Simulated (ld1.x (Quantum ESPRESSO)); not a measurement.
# Pm: generating and testing a TM potential

Do these settings give a usable potential? It is generated, then checked for transferability, scattering, ghosts and hardness.

Program: ld1.x (Quantum ESPRESSO) 7.5. Reference atom: PBEsol, scalar-relativistic, spherical and spin-unpolarised. All values are calculated.

## (1) The atom and the settings

Typed settings, in words:

```json
{"element": "promethium (Pm, Z = 61)", "type": "norm-conserving Troullier–Martins (Kleinman–Bylander form)", "frozen core": "[Xe]", "valence charge": "7", "reference configuration": "4f5 5d0 6s2 6p0", "partial waves": "6p (bound, empty): rc 3.60 bohr; 5d (bound, empty): rc 0.70 bohr; 4f (bound): rc 1.65 bohr; 6s (bound): rc 3.20 bohr", "local potential": "the s channel", "core correction": "not asked for"}
```

The outer shells as boxes (Hund's rule for the drawing; the calculation is spin-unpolarised):

```
[Xe] core
4f [↑ ][↑ ][↑ ][↑ ][↑ ][  ][  ]
5d [  ][  ][  ][  ][  ]
6s [↑↓]
6p [  ][  ][  ]
```

An earlier all-electron run gives the scale for the radii.

All-electron outer shells of the reference configuration (PBEsol, scalar-relativistic, ld1.x):

```csv
shell,level (eV),outermost node (bohr),outermost maximum (bohr)
5s,-41.90,0.70,1.29
5p,-22.68,0.75,1.46
6s,-3.56,1.73,3.72
4f,-2.19,–,0.64
5d,-1.82,0.86,2.20
6p,-1.20,2.09,4.96
```

## (2) Generating the potential

Contents of Pm.in:

```
 &input
   title='Pm', zed=61., rel=1, dft='PBESOL', iswitch=3,
   config='[Xe] 4f5 5d0 6s2 6p0',
   nld=4, rlderiv=3.90, eminld=-2.0, emaxld=5.0, deld=0.02
 /
 &inputp
   pseudotype=2, tm=.true., lloc=0,
   nlcc=.false.,
   file_pseudopw='Pm.UPF', file_wfcaegen='ae.wfc', file_wfcncgen='nc.wfc', file_beta='beta', file_chi='chi'
 /
4
6P  2  1   0.00   0.00  3.60  3.60  0.0
5D  3  2   0.00   0.00  0.70  0.70  0.0
4F  4  3   5.00   0.00  1.65  1.65  0.0
6S  1  0   2.00   0.00  3.20  3.20  0.0
 &test
   configts(1)='4f5 5d0 6s2 6p0'
 /
```

Run with:

```console
$ ld1.x < Pm.in > Pm.out
```

What the program wrote to Pm.out (without the banner and most projector matrices):

```text
     Program LD1 v.7.5
     --------------------------- All-electron run ----------------------------

     Pm
     scalar relativistic calculation

     atomic number is 61.00
     dft =PBESOL   lsd =0 sic =0 latt =0  beta=0.20 tr2=1.0E-14
     Exchange-correlation= PBESOL
                           (   1   4  10   8   0   0   0)
     mesh =1259 r(mesh) = 100.89962 a.u. xmin = -7.00 dx = 0.01250
     1 Ry =  13.60569312 eV, c = 137.03599908

     n l     nl                  e(Ry)          e(Ha)          e(eV)
     1 0     1S 1( 2.00)     -3307.7980     -1653.8990    -45004.8849
     2 0     2S 1( 2.00)      -537.8279      -268.9140     -7317.5214
     2 1     2P 1( 6.00)      -480.3455      -240.1727     -6535.4329
     3 0     3S 1( 2.00)      -117.2656       -58.6328     -1595.4799
     3 1     3P 1( 6.00)       -99.2193       -49.6096     -1349.9467
     4 0     4S 1( 2.00)       -23.2987       -11.6493      -316.9948
     4 1     4P 1( 6.00)       -17.3763        -8.6882      -236.4169
     3 2     3D 1(10.00)       -74.4760       -37.2380     -1013.2979
     5 0     5S 1( 2.00)        -3.0796        -1.5398       -41.8998
     5 1     5P 1( 6.00)        -1.6672        -0.8336       -22.6827
     4 2     4D 1(10.00)        -9.0146        -4.5073      -122.6504
     4 3     4F 1( 5.00)        -0.1609        -0.0804        -2.1889
     5 2     5D 1( 0.00)        -0.1337        -0.0668        -1.8190
     6 0     6S 1( 2.00)        -0.2617        -0.1308        -3.5602
     6 1     6P 1( 0.00)        -0.0885        -0.0442        -1.2039

     final scf error:  3.7E-15 reached in  30 iterations

     Etot =  -20033.942865 Ry,  -10016.971433 Ha, -272575.678671 eV

     Ekin =   21368.025949 Ry,   10684.012974 Ha,  290726.803703 eV
     Encl =  -48721.619738 Ry,  -24360.809869 Ha, -662891.406605 eV
     Eh   =    7769.673259 Ry,    3884.836630 Ha,  105711.790028 eV
     Exc  =    -450.022336 Ry,    -225.011168 Ha,   -6122.865797 eV

     normalization and overlap integrals

     s(1S/1S) =  1.000000  <r> =   0.0232  <r2> =    0.0007  r(max) =   0.0148
     s(2S/2S) =  1.000000  <r> =   0.0990  <r2> =    0.0116  r(max) =   0.0843
     s(2P/2P) =  1.000000  <r> =   0.0871  <r2> =    0.0093  r(max) =   0.0673
     s(3S/3S) =  1.000000  <r> =   0.2606  <r2> =    0.0776  r(max) =   0.2379
     s(3P/3P) =  1.000000  <r> =   0.2589  <r2> =    0.0777  r(max) =   0.2350
     s(4S/4S) =  1.000000  <r> =   0.5930  <r2> =    0.3969  r(max) =   0.5497
     s(4P/4P) =  1.000000  <r> =   0.6280  <r2> =    0.4485  r(max) =   0.5779
     s(3D/3D) =  1.000000  <r> =   0.2363  <r2> =    0.0657  r(max) =   0.1924
     s(5S/5S) =  1.000000  <r> =   1.4399  <r2> =    2.3337  r(max) =   1.2861
     s(5P/5P) =  1.000000  <r> =   1.6938  <r2> =    3.2656  r(max) =   1.4574
     s(4D/4D) =  1.000000  <r> =   0.6885  <r2> =    0.5502  r(max) =   0.6000
     s(4F/4F) =  1.000000  <r> =   1.0681  <r2> =    1.6274  r(max) =   0.6387
     s(5D/5D) =  1.000000  <r> =   3.3122  <r2> =   13.7275  r(max) =   2.2015
     s(6S/6S) =  1.000000  <r> =   4.3556  <r2> =   21.5269  r(max) =   3.7215
     s(6P/6P) =  1.000000  <r> =   6.0311  <r2> =   41.8377  r(max) =   4.9611

     ------------------------ End of All-electron run ------------------------

     --------------------- Generating NC pseudopotential ---------------------

      Generating local pot.: lloc=0, matching radius rcloc =   3.2000

      Wfc   6P  rcut= 3.630  Using Troullier-Martins method

      Wfc   5D  rcut= 0.697  Using Troullier-Martins method

      Wfc   4F  rcut= 1.631  Using Troullier-Martins method

     ------------------- End of pseudopotential generation -------------------

     [... the all-electron block is printed once more ...]


     Computing logarithmic derivative in   3.88800
     Message from routine run_pseudo:
     Warning: convergence not achieved

       Warning: n=3, l=2 expected 0 nodes, found 1
       Setting wfc to zero for this iteration
       (This warning will only be printed once per wavefunction)

     Computing logarithmic derivative in   3.88800
     Computing the partial wave expansion
       no projector for channel:   0
     R is outside the sphere for l=    1 j= 0.00
     R is outside the sphere for l=    2 j= 0.00
     R is outside the sphere for l=    3 j= 0.00

     ---------------------- Testing the pseudopotential ----------------------

     Pm
     scalar relativistic calculation

     atomic number is 61.00   valence charge is  7.00
     dft =PBESOL   lsd =0 sic =0 latt =0  beta=0.20 tr2=1.0E-14
     mesh =1259 r(mesh) = 100.89962 xmin = -7.00 dx = 0.01250

     n l     nl             e AE (Ry)        e PS (Ry)    De AE-PS (Ry)
     4 3     4F   1( 5.00)       -0.16088       -0.16088       -0.00000
     3 2     5D   1( 0.00)       -0.13369       -0.13369        0.00000
     1 0     6S   1( 2.00)       -0.26167       -0.26167        0.00000
     2 1     6P   1( 0.00)       -0.08849       -0.08849       -0.00000

     eps = 6.4E-11  iter =201

     Etot =  -20033.942865 Ry,  -10016.971433 Ha, -272575.678671 eV
     Etotps =   -26.319658 Ry,     -13.159829 Ha,    -358.097188 eV

     Ekin =      99.754674 Ry,      49.877337 Ha,    1357.231480 eV
     Encl =     -42.326964 Ry,     -21.163482 Ha,    -575.887689 eV
     Ehrt =      26.870798 Ry,      13.435399 Ha,     365.595830 eV
     Ecxc =      -6.319953 Ry,      -3.159976 Ha,     -85.987336 eV
     Epseu=    -104.298213 Ry,     -52.149106 Ha,   -1419.049474 eV

     ---------------------- End of pseudopotential test ----------------------
```

Wall time 2.6 s (1 thread of Neoverse-V2, shared host). (Generation and the later configuration tests together.)

All-electron and pseudo partial waves u(r) = r·R(r), from the program's wave files:

```tsv
r (bohr)	5d AE	5d PS	4f AE	4f PS
0.180	0.1366	-0.0392	0.2350	0.0240
0.360	-0.1301	-0.1745	0.7226	0.2739
0.540	-0.2310	-0.2313	0.9551	0.7764
0.720	-0.1289	-0.1289	0.9662	1.1055
0.900	0.0404	0.0404	0.8828	1.0638
1.080	0.2030	0.2030	0.7744	0.8621
1.260	0.3342	0.3342	0.6684	0.6884
1.440	0.4304	0.4304	0.5734	0.5745
1.620	0.4957	0.4957	0.4911	0.4911
1.800	0.5362	0.5362	0.4210	0.4210
1.980	0.5578	0.5578	0.3618	0.3618
2.160	0.5655	0.5655	0.3119	0.3119
2.340	0.5634	0.5634	0.2699	0.2699
2.520	0.5546	0.5546	0.2345	0.2345
2.700	0.5414	0.5414	0.2047	0.2047
2.880	0.5255	0.5255	0.1796	0.1796
3.060	0.5080	0.5080	0.1583	0.1583
3.240	0.4897	0.4897	0.1401	0.1401
3.420	0.4711	0.4711	0.1247	0.1247
3.600	0.4522	0.4522	0.1113	0.1113
3.780	0.4334	0.4334	0.0998	0.0998
3.960	0.4146	0.4146	0.0896	0.0896
4.140	0.3960	0.3960	0.0808	0.0808
4.320	0.3776	0.3776	0.0729	0.0729
4.500	0.3595	0.3595	0.0660	0.0660
4.680	0.3417	0.3417	0.0598	0.0598
```

(Continued in part 2 of 2.)
